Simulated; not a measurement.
Working through vertical energies of changing the electron count of CH₅BOSi, SMILES [SiH3]B1CO1

Computed with the DFT code, driven from Python.

Contents of `ch5bosi.xyz`:
```text
9

Si   -0.57560    0.98420   -1.01590
B     0.52330   -0.22110   -0.09130
C     0.48080   -1.22960    1.09630
O     1.69470   -0.44390    0.90320
H    -1.65240    0.27610   -1.78300
H    -1.26780    1.93960   -0.05560
H     0.20540    1.82510   -1.96590
H     0.73310   -2.27750    0.84490
H    -0.05290   -0.89920    2.05010
```

Interactive session:
```pycon
>>> import dft as az
>>> def energy_of(molecule, charge=0, unpaired=0):
...     calc = (
...         molecule.calculation()
...         .basis(gaussian="def2-TZVP")
...         .correlation("mp2")
...         .scf(lower_state_search="standard")
...     )
...     if charge:
...         calc = calc.charge(charge)
...     if unpaired:
...         calc = calc.spin("collinear", total=unpaired)
...     report = calc.run(threads=1, pin="off").report
...     if report["published_state_doubts"]:
...         print("  doubts:", report["published_state_doubts"])
...     return report["free_energy_ev"]
...
>>> mol = az.Crystal.molecule_from_extxyz("ch5bosi.xyz")
>>> # total-energy differences at one geometry
>>> parent = energy_of(mol, 0, 0)
>>> cation = energy_of(mol, 1, 1)
>>> print(f"E(N)   = {parent:.5f} eV")
E(N)   = -11697.07798 eV
>>> print(f"E(N-1) = {cation:.5f} eV  (1 unpaired)")
E(N-1) = -11685.93009 eV  (1 unpaired)
>>> print(f"vertical ionisation energy {cation - parent:.3f} eV")
vertical ionisation energy 11.148 eV
```

At this unrelaxed geometry removing an electron costs 11.15 eV.

What to keep in mind:
- The settings weren't tested for convergence.
- The geometry is a force-field or estimated start, not a minimum of this method, and the basis set is short of its limit. All parts are taken at fixed geometry, without zero-point energy. At an unrelaxed start these energies can be a whole eV from those at the minimum, and a small affinity can change sign.
- The whole script took 21 s on 1 thread of Arm Neoverse V1, with other jobs on the host, peak memory 0.4 GiB.
